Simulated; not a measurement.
# Al (Al (111), 1 layers): how the settings move a single-point run

Question: which choices in the input matter for Al (Al (111), 1 layers)?

Method: reference: DFT, PBE, PAW with the program's default frozen-core files, scalar-relativistic.

## 1. The system as given

It takes space group P6/mmm (No. 191, hexagonal). Conventional cell: a = 2.857 Å, b = 2.857 Å, c = 16.000 Å, α = 90.00°, β = 90.00°, γ = 120.00°. Al (site symmetry 6/mmm) is surrounded by 6 Al at 2.86 Å.

As a file:

```cif
data_structure
_symmetry_space_group_name_H-M 'P6/mmm'
_symmetry_Int_Tables_number 191
_cell_length_a 2.8575
_cell_length_b 2.8575
_cell_length_c 16.0000
_cell_angle_alpha 90.000
_cell_angle_beta 90.000
_cell_angle_gamma 120.000
_cell_volume 113.14
loop_
_atom_site_label
_atom_site_type_symbol
_atom_site_symmetry_multiplicity
_atom_site_Wyckoff_symbol
_atom_site_fract_x
_atom_site_fract_y
_atom_site_fract_z
_atom_site_occupancy
Al1 Al 1 b 0.00000 0.00000 0.50000 1
```

## 2. The reference run

Contents of input.yaml:

```yaml
crystal:
  lattice:
    - [2.8574853682, 0.0, 0.0]
    - [-1.4287426841, 2.4746549198, 0.0]
    - [0.0, 0.0, 16.0]
  atoms:
    - { symbol: Al, position: [0.0, 0.0, 0.5] }
kpoints:
  mp_grid: { grid: [16, 16, 1] }
scf:
  occupations: { method: fermi_dirac, width: 0.08 }
hamiltonian:
  xc: pbe
  pseudopotentials: { kind: paw }
output:
  forces: true
  stress: true
  eigenvalues: true
  populations: true
efield:
  axis: 3
  amplitude: 0
  dipole_correction: true
```

Run with:

```
$ dft run input.yaml --threads 2 --pin off --max-ram 4096MiB --backend cpu --events-out ev --progress --plain --runs-dir out
```

Excerpt of the output:

```text
[...]
Basis set: ecut = 420 eV, 2225 PW (Γ), exchange–correlation on 40×40×216 points (8 copies of the dense FFT grid, shifted against one another)
[...]
k-points: 30 of 256
[...]
SCF iter   1: F=—  HF=-536.711433 eV  |F-HF|=—  |Δ(HF+E_count)|=         —  Δρ=1.56e-3  dr2=5.11e-3  ethr=1.77e-3  p=0.000 e·Å  D=6.60e-15 V/Å  ΔV_dip=-0.00 eV  dr2_dipole=4.06e-11  V_vac-E_F(+/−)=4.04/4.04 eV  ⟨swp⟩=8.0  Hψ=2168  notcnv=0
[...]
preconditioner: auto → LDOS  [metal: Δε(μ)=0.139 eV  Ē_g=8.386 eV  σ=0.080 eV  W_gap=0.40  n_scr=6 (ndim 8)  ℏωp=6.0 eV  f_vac=0.565  D(μ)=0.56/eV (n_scr^D=4)  β→1.0]
SCF iter   2: F=—  HF=-536.717587 eV  |F-HF|=—  |Δ(HF+E_count)|=   6.15e-3  Δρ=3.22e-4  dr2=8.10e-5  ethr=1.70e-4  p=-0.000 e·Å  D=-1.35e-6 V/Å  ΔV_dip=0.00 eV  dr2_dipole=7.05e-11  V_vac-E_F(+/−)=4.30/4.30 eV  ⟨swp⟩=3.3  Hψ=606  notcnv=0
[...]
SCF iter   5: F=-536.717979 eV  HF=-536.717979 eV  |F-HF|=5.63e-9  |Δ(HF+E_count)|=   1.09e-7  Δρ=1.34e-6  dr2=4.23e-9  ethr=2.79e-9  p=0.000 e·Å  D=3.84e-7 V/Å  ΔV_dip=-0.00 eV  dr2_dipole=6.37e-12  V_vac-E_F(+/−)=4.31/4.31 eV  ⟨swp⟩=2.3  Hψ=233  notcnv=0
SCF iter   6: F=-536.717979 eV  HF=-536.717979 eV  |F-HF|=1.79e-10  |Δ(HF+E_count)|=   5.88e-9  Δρ=1.55e-7  dr2=1.21e-10  ethr=1.41e-10  p=-0.000 e·Å  D=-3.34e-7 V/Å  ΔV_dip=0.00 eV  dr2_dipole=4.77e-12  V_vac-E_F(+/−)=4.31/4.31 eV  ⟨swp⟩=3.4  Hψ=1028  notcnv=
[...]
SCF converged after 6 iterations
Free energy (F): -536.717979 eV
[...]
E sigma→0 (E₀):  -536.711834 eV
[...]
Fermi energy:    -2.399082 eV
Dipole field:    D = 0.000004 V/Å  (p = 0.000002 e·Å, saw-weighted, corrected)
[...]
  P = ⅓ Tr σ = -1.3485 GPa (-13.485 kbar)
[...]
```

Run time: 1.4 s. Hardware: 2 threads of Arm Neoverse V2, shared host; peak memory 0.32 GiB.

## 3. Changed: occupations.method gaussian, occupations.width 0.01

input.yaml: that of step 2 with these lines changed.

```diff
@@ -10,3 +10,3 @@
 scf:
-  occupations: { method: fermi_dirac, width: 0.08 }
+  occupations: { method: gaussian, width: 0.01 }
 hamiltonian:
```

Run with:

```
$ dft run input.yaml --threads 2 --pin off --max-ram 4096MiB --backend cpu --events-out ev --progress --plain --runs-dir out
```

Log:

```text
Engine: dft
Pseudopotentials: kind: paw
Pseudopotential: Al, paw, valence charge 3, recommended cutoff 420 eV (normal)
Functional definition: PBE
  parameter kappa = 0.804
  parameter beta = 0.06672455060314922
  exchange = pbe_x(kappa = kappa, mu = beta*pi^2/3)
  correlation = pbe_c(beta = beta)
Crystal: 1 atoms, lattice volume = 113.141 Å³
Basis set: ecut = 420 eV, 2225 PW (Γ), exchange–correlation on 40×40×216 points (8 copies of the dense FFT grid, shifted against one another)
Bands: 6, of which v1, the nominal top of the filled ones, is band 2 counted from 1 (1 counted from 0)
Symmetry: 12 space group operations
k-points: 30 of 256
Non-local potential: Al, projectors of the file, l = 0: 2, l = 1: 2, l = 2: 1
PAW form: soft (Blöchl's): semilocal exchange-correlation on the pseudo side does not see the compensation charge
PAW one-centre angular grid: Al, 110 points (default); XC on 64 Gauss nodes
Initial density: superposition of atomic densities (neutral atoms: chi_scale 0, normalization atom), corrected by the library's trained network
Initial wavefunctions: pseudopotential atomic-orbital guess
Functional: x = pbe(κ = 0.804, μ = 0.2195149727645171), c = pbe(β = 0.06672455060314922)
SCF iter   1: F=—  HF=-536.704530 eV  |F-HF|=—  |Δ(HF+E_count)|=         —  Δρ=1.67e-3  dr2=5.93e-3  ethr=1.77e-3  p=0.000 e·Å  D=6.60e-15 V/Å  ΔV_dip=-0.00 eV  dr2_dipole=4.37e-11  V_vac-E_F(+/−)=4.00/4.00 eV  ⟨swp⟩=8.8  Hψ=2323  notcnv=0
efield: sawtooth ramp at fractional position 0.9500 (placed from the atoms, in the widest stretch of the axis that holds none; the zero of the levels goes with the place), width 0.1000; the density the first Hamiltonian is built on has a dipole p = 0.000 e·Å; the dipole correction subtracts the counter field D = 6.60e-15 V/Å, which shifts the + side's vacuum level by -0.00 eV against the − side's; the planar-averaged density in the ramp window peaks in size at 1.4e-4 e/Å³
preconditioner: auto → LDOS  [insulator: Δε(μ)=0.139 eV  Ē_g=8.386 eV  σ=0.010 eV  W_gap=0.67  n_scr=6 (ndim 8)  ℏωp=6.0 eV  f_vac=0.565  D(μ)=4.82/eV (n_scr^D=44)  ε∞_Penn≈1.5  β→1.0]
SCF iter   2: F=—  HF=-536.709141 eV  |F-HF|=—  |Δ(HF+E_count)|=   4.61e-3  Δρ=6.82e-4  dr2=3.27e-4  ethr=1.98e-4  p=-0.000 e·Å  D=-4.90e-7 V/Å  ΔV_dip=0.00 eV  dr2_dipole=2.92e-11  V_vac-E_F(+/−)=4.20/4.20 eV  ⟨swp⟩=3.6  Hψ=642  notcnv=0  defer=12
SCF iter   3: F=—  HF=-536.710507 eV  |F-HF|=—  |Δ(HF+E_count)|=   1.37e-3  Δρ=2.24e-4  dr2=4.74e-5  ethr=1.09e-5  p=-0.000 e·Å  D=-5.15e-7 V/Å  ΔV_dip=0.00 eV  dr2_dipole=3.70e-13  V_vac-E_F(+/−)=4.22/4.22 eV  ⟨swp⟩=3.8  Hψ=401  notcnv=0  defer=12
SCF iter   4: F=—  HF=-536.710699 eV  |F-HF|=—  |Δ(HF+E_count)|=   1.92e-4  Δρ=2.77e-5  dr2=2.58e-6  ethr=1.58e-6  p=-0.000 e·Å  D=-3.33e-7 V/Å  ΔV_dip=0.00 eV  dr2_dipole=3.32e-12  V_vac-E_F(+/−)=4.24/4.24 eV  ⟨swp⟩=2.7  Hψ=374  notcnv=0  defer=12
SCF iter   5: F=—  HF=-536.710704 eV  |F-HF|=—  |Δ(HF+E_count)|=   4.59e-6  Δρ=9.41e-6  dr2=2.90e-7  ethr=8.59e-8  p=-0.000 e·Å  D=-1.45e-7 V/Å  ΔV_dip=0.00 eV  dr2_dipole=5.36e-13  V_vac-E_F(+/−)=4.25/4.25 eV  ⟨swp⟩=2.1  Hψ=321  notcnv=0  defer=12
SCF iter   6: F=-536.710704 eV  HF=-536.710704 eV  |F-HF|=1.34e-7  |Δ(HF+E_count)|=   3.19e-7  Δρ=3.92e-6  dr2=3.61e-8  ethr=3.33e-9  p=-0.000 e·Å  D=-9.46e-8 V/Å  ΔV_dip=0.00 eV  dr2_dipole=9.68e-13  V_vac-E_F(+/−)=4.25/4.25 eV  ⟨swp⟩=9.2  Hψ=1135  notcnv=0
SCF 1 converged in 6 iterations: F = -536.710704 eV  dr2 = 3.61e-8
SCF converged after 6 iterations
Free energy (F): -536.710704 eV
Harris-Foulkes:  -536.710704 eV  (|F-HF|=1.34e-7)
Internal energy: -536.710463 eV  (E = F + TS)
E sigma→0 (E₀):  -536.710584 eV
Entropy (-TS):   -0.000241 eV (-0.241 meV/atom)
Fermi energy:    -2.349555 eV
Dipole field:    D = 0.000002 V/Å  (p = 0.000001 e·Å, saw-weighted, corrected)
Work function:   Φ+ = 4.2481 eV   Φ− = 4.2482 eV
Levels:          The Fermi level and band energies are counted from a zero that moves with the ramp; work functions are not
--- Per-component energies (eV) ---
  E_band       = -17.564086
  E_kinetic    = 19.084592
  E_local      = -221.639065  (includes V_loc(G=0)·N_el)
  E_nonlocal   = 10.581181
  E_hartree    = 101.951470
  E_xc         = -37.521143
  E_vxc        = -25.974594  (∫ρ·V_xc dr)
  E_paw        = -467.158302  (= ΣΔE_a)
  E_vpaw       = -3.521761  (= ΣTr[D̂ρ^β])
  E_aug_tail   = -0.000002  (compensation charges beyond the density's cutoff)
  E_efield     = 0.000000  (sawtooth field / dipole correction)
  E_vefield    = 0.000000  (∫n·V_field dr)
  E_ewald      = 57.990806
  E_smearing   = -0.000241  (= −TS)
  E_closure    = 0.000000  (closes the sum)
  Σ components = -536.710704   (vs F -536.710704, Δ=0.00e0)
--- Forces (eV/Å), atoms counted from 1 ---
  atom   1  Al    -0.00000000     0.00000000    -0.00000124
  max |Σ_I F_I| component: 1.24e-6 eV/Å
--- Stress (GPa, compression-positive) ---
       -2.016717      -0.000000       0.000000
        0.000000      -2.016717       0.000000
       -0.000000       0.000000       0.000277
  P = ⅓ Tr σ = -1.3444 GPa (-13.444 kbar)
--- Band table (eV; the first three rows and the last of 30) ---
  k-point 0: bands = ["-10.4355", "-4.0601", "0.5159", "1.8047", "2.1290", "4.2627"]
  k-point 1: bands = ["-10.3413", "-3.9697", "0.6094", "1.8998", "2.2237", "4.3519"]
  k-point 2: bands = ["-10.0591", "-3.6985", "0.8881", "2.1850", "2.5066", "4.6068"]
  k-point 29: bands = ["-3.6357", "-2.4281", "-1.6933", "2.2462", "4.2030", "4.9383"]
--- Löwdin populations: 1 site ---
  site symbol       q [e]
     0     Al      2.9487
  spilling = 0.017109 (of n_electrons = 3.000000)
```

Wall time 1.5 s (2 threads of Arm Neoverse V2, shared host); peak memory 0.32 GiB.

Changing the smearing moves the energy by +1.2 meV/atom (σ→0 values).

## 4. Side by side

| run | ending | energy change | gap (eV) | force (eV/Å) | cycles | time |
| --- | --- | --- | --- | --- | --- | --- |
| reference | converged | 0 | 0.00 | 0.00 | 6 | 1.4 s |
| 1: occupations.method gaussian, occupations.width 0.01 | converged | +1.2 meV/atom (σ→0) | 0.00 | 0.00 | 6 | 1.5 s |

Residual by cycle in the longest SCF loop of each run; runs are numbered as in the table. The quantity is the density residual dr2, in eV.

| cycle | reference | run 1 |
| --- | --- | --- |
| 1 | 0.00511 | 0.00593 |
| 2 | 8.1e-5 | 3.3e-4 |
| 3 | 4.7e-6 | 4.7e-5 |
| 4 | 8.4e-8 | 2.6e-6 |
| 5 | 4.2e-9 | 2.9e-7 |
| 6 | 1.2e-10 | 3.6e-8 |

What this shows: Changing the smearing moves the energy by +1.2 meV/atom (σ→0 values).
